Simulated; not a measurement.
# Ta2O5: one candidate of a structure search

Where does this trial cell of Ta2O5 go when cell and atoms are let free?

Program: an electronic-structure code. Level of theory: DFT PBE, scalar-relativistic, plane waves, PAW. These are calculated values, not measurements.

**1. Starting point**

The structure is hexagonal, space group P6/mmm (No. 191). Conventional cell: a = 4.356 Å, b = 4.356 Å, c = 5.845 Å, α = 90.00°, β = 90.00°, γ = 120.00°. Ta (site symmetry 6mm) is surrounded by 1 O at 1.79 Å. Around O (site symmetry 3m) lie 1 O at 1.16 Å. O (site symmetry 6/mmm) has 2 Ta at 1.79 Å as nearest neighbours.

Structure file:

```
Ta O
1.0
     4.35614    0.00000    0.00000
    -2.17807    3.77253    0.00000
     0.00000    0.00000    5.84484
Ta O
2 5
Direct
  0.00000 0.00000 0.69364
  0.00000 0.00000 0.30636
  0.33333 0.66667 0.09921
  0.66667 0.33333 0.09921
  0.66667 0.33333 0.90079
  0.33333 0.66667 0.90079
  0.00000 0.00000 0.00000
```

Recipe of the guess: random cell by space group and Wyckoff sites (P6/mmm, No. 191). Its size is a rough estimate.

**2. Probe: one point on a coarse mesh**

input.yaml reads:

```yaml
crystal:
  lattice:
    - [4.35614337, 0.0, 0.0]
    - [-2.17807169, 3.77253082, 0.0]
    - [0.0, 0.0, 5.84483542]
  atoms:
    - { symbol: Ta, position: [0.0, 0.0, 0.69363536] }
    - { symbol: Ta, position: [0.0, 0.0, 0.30636464] }
    - { symbol: O, position: [0.33333333, 0.66666667, 0.09921337] }
    - { symbol: O, position: [0.66666667, 0.33333333, 0.09921337] }
    - { symbol: O, position: [0.66666667, 0.33333333, 0.90078663] }
    - { symbol: O, position: [0.33333333, 0.66666667, 0.90078663] }
    - { symbol: O, position: [0.0, 0.0, 0.0] }
basis:
  ecutwfc: 420
kpoints:
  mp_grid: { grid: [6, 6, 4] }
hamiltonian:
  xc: pbe
scf:
  occupations: { method: gaussian, width: 0.1 }
  lower_state_search: "off"
output:
  forces: true
  stress: true
  eigenvalues: true
```

Run with:

```sh
$ dft run input.yaml --threads 1 --pin off --max-ram 2560MiB --backend cpu --events-out ev --progress --plain --runs-dir out
```

The log of the run, shortened:

```text
Warning: RAYON_NUM_THREADS=1 ignored (pool sized by the plan → 1); use --threads N
[...]
Pseudopotentials: kind: paw
Pseudopotential: Ta, paw, valence charge 13, recommended cutoff 420 eV (normal), Ta.paw
Pseudopotential: O, paw, valence charge 6, recommended cutoff 420 eV (normal), O.paw
Functional definition: PBE
[...]
Crystal: 7 atoms, lattice volume = 96.052 Å³
Basis set: ecut = 420 eV, 1897 PW (Γ), exchange–correlation on 60×60×80 points (8 copies of the dense FFT grid, shifted against one another)
Bands: 35, of which v1, the nominal top of the filled ones, is band 28 counted from 1 (27 counted from 0)
Symmetry: 24 space group operations
Space group: P6/mmm (ITA 191), of the structure as read, at distance tolerance 4.6e-5 Å
[...]
Free energy (F): -22684.945858 eV
[...]
E sigma→0 (E₀):  -22684.923726 eV
Entropy (-TS):   -0.044264 eV (-6.323 meV/atom)
Fermi energy:    9.604647 eV
[...]
--- Forces (eV/Å), atoms counted from 1 ---
  atom   1  Ta     0.00000000     0.00000000     1.05111879
  atom   2  Ta     0.00000000     0.00000000    -1.05111879
  atom   3  O      0.00000000     0.00000000    10.28945811
  atom   4  O     -0.00000000    -0.00000000    10.28945811
  atom   5  O     -0.00000000    -0.00000000   -10.28945811
  atom   6  O      0.00000000    -0.00000000   -10.28945811
  atom   7  O      0.00000000     0.00000000     0.00000000
[...]
--- Stress (GPa, compression-positive) ---
       -3.663021      -0.000000       0.000000
       -0.000000      -3.663021       0.000000
        0.000000       0.000000      57.492390
  P = ⅓ Tr σ = 16.7221 GPa (167.221 kbar)
--- Band table (eV; the first three rows and the last of 21) ---
[...]
```

Run time: 12 s. Hardware: 1 thread of Intel Xeon at 2.50GHz (Skylake/Cascade Lake), shared host; peak memory 0.38 GiB.

Read-out: pressure 16.7 GPa, largest force 10.29 eV/Å, gap on this mesh none (metal). A guess like this is first relaxed loosely on the coarse mesh.

**3. Spin check on a coarse mesh**

Edit input.yaml of step 2 so:

```diff
@@ -6,4 +6,4 @@
   atoms:
-    - { symbol: Ta, position: [0.0, 0.0, 0.69363536] }
-    - { symbol: Ta, position: [0.0, 0.0, 0.30636464] }
+    - { symbol: Ta, position: [0.0, 0.0, 0.69363536], spin: 1.0 }
+    - { symbol: Ta, position: [0.0, 0.0, 0.30636464], spin: 1.0 }
     - { symbol: O, position: [0.33333333, 0.66666667, 0.09921337] }
@@ -26 +26,4 @@
   eigenvalues: true
+  populations: true
+magnetization:
+  spin_polarized: true
```

Run with:

```sh
$ dft run input.yaml --threads 1 --pin off --max-ram 2560MiB --backend cpu --events-out ev --progress --plain --runs-dir out
```

The log of the run, shortened:

```text
[...]
SCF converged after 24 iterations
Magnetization: 0.4032 μB (28.2016 up, 27.7984 down)
Absolute magnetization: 0.4048 μB (∫|ρ↑−ρ↓|, with the PAW one-centre terms)
Spin contamination: 0.0012 ħ² per cell (⟨S²⟩ above its minimum at these occupations)
[...]
Free energy (F): -22684.946022 eV
[...]
E sigma→0 (E₀):  -22684.925315 eV
Entropy (-TS):   -0.041416 eV (-5.917 meV/atom)
Fermi energy:    9.604397 eV
[...]
        0.000000       0.000000      57.504479
  P = ⅓ Tr σ = 16.7582 GPa (167.582 kbar)
--- Band table (eV; the first three rows and the last of 42) ---
[...]
--- Löwdin populations: 7 sites ---
  site symbol       q [e]    m [muB]
     0     Ta     12.2651     0.1250
     1     Ta     12.2651     0.1250
     2      O      6.1433     0.0262
     3      O      6.1433     0.0262
     4      O      6.1433     0.0262
     5      O      6.1433     0.0262
     6      O      6.4369     0.0321
  spilling = 0.008212 (of n_electrons = 56.000000)
```

Wall time 57 s (1 thread of Intel Xeon at 2.50GHz (Skylake/Cascade Lake), shared host); peak memory 0.44 GiB.

Site by site:

| atom | moment in the atom's sphere (μB) | Löwdin electrons |
| --- | --- | --- |
| Ta1 | 0.03 | 12.27 |
| Ta2 | 0.03 | 12.27 |
| O3 | 0.01 | 6.14 |
| O4 | 0.01 | 6.14 |
| O5 | 0.01 | 6.14 |
| O6 | 0.01 | 6.14 |
| O7 | 0.02 | 6.44 |

The Löwdin counts miss 0.46 of the 56 electrons, which the atomic orbitals do not span, so they are no charges.

The same cell is solved with trial moments on Ta. The largest site moment that stays is 0.03 μB and the cell's total 0.40 μB. The workflow keeps spin only above 0.25 μB on a site, so the next run goes without spin, although a moment survived, so a magnetic state may lie a little lower.

(Part 1 of 4 ends here.)
